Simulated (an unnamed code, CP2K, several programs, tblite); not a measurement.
Energy against volume for BeSiAs2, ordered on the zincblende lattice (P-4m2) with 4 atoms a cell, at fixed shape and fractional coordinates, computed by several methods (PBE and r2SCAN, where shown, with plane waves in the unnamed code); the cell shown is that of r2SCAN. With free coordinates or axes held, a curve is too stiff, and on another method's shape its minimum isn't the method's own volume. Space group P-4m2 (No. 115), tetragonal; a = 3.769 Å, c = 5.319 Å in the conventional setting, 18.89 Å³ an atom. Around Be lie 4 As at 2.25 Å; around As lie 2 Be at 2.25 Å and 2 Si at 2.37 Å; around Si lie 4 As at 2.37 Å. No spin polarisation and no zero-point or thermal motion; the cell was built from a prototype and may be hypothetical. Energies count from each curve's lowest point; fits are third-order Birch-Murnaghan.

```
Be As Si
1.0
     3.76897    0.00000    0.00000
     0.00000    3.76897    0.00000
     0.00000    0.00000    5.31894
Be As Si
1 2 1
Direct
  0.00000 0.00000 0.00000
  0.00000 0.50000 0.22972
  0.50000 0.00000 0.77028
  0.50000 0.50000 0.50000
```

PBE/DZVP (CP2K), on the shape of the cell shown:
```tsv
V (Å³/atom)	E (meV/atom)
16.622	149.18
17.756	50.46
18.889	3.07
20.022	0.00
21.156	19.44
```
The points scatter about a smooth fit, so no fit is quoted.

PBE, on the shape of its own relaxed cell:
```csv
V (Å³/atom),E (meV/atom)
18.105,19.04
18.682,4.50
19.260,0.00
19.838,4.06
20.416,15.45
```
V₀ = 19.26 Å³ an atom and B₀ = 79 GPa.

PBE/SZV (CP2K), on the shape of the cell shown:
```
V (Å³/atom)  E (meV/atom)
     16.622        418.45
     17.756        233.08
     18.889        110.62
     20.022         39.20
     21.156          0.00
```
The lowest point is an end point, so the minimum isn't bracketed.

light PBE (260 eV, its own mesh), on the shape of the cell shown:
```tsv
V (Å³/atom)	E (meV/atom)
17.378	53.15
18.133	19.42
18.889	1.42
19.645	0.00
20.400	3.48
21.156	28.36
```
The points scatter about a smooth fit, as a low cutoff and a light mesh can make them, so no fit is quoted.

GFN1-xTB (tblite), on the shape of the cell shown, as a cluster of 72 atoms at the zone centre:
```csv
V (Å³/atom),E (meV/atom)
16.622,57.37
17.756,2.70
18.889,0.00
20.022,33.05
21.156,90.97
```
V₀ = 18.38 Å³ an atom and B₀ = 96 GPa.

Wall times, where recorded: PBE single point in the unnamed code (11 runs, 4 atoms), 0.65 to 3 s each on 2 threads. They ran on Arm Neoverse V1. The times give a sense of scale. The hosts were shared with other jobs. The unnamed code was a development build.
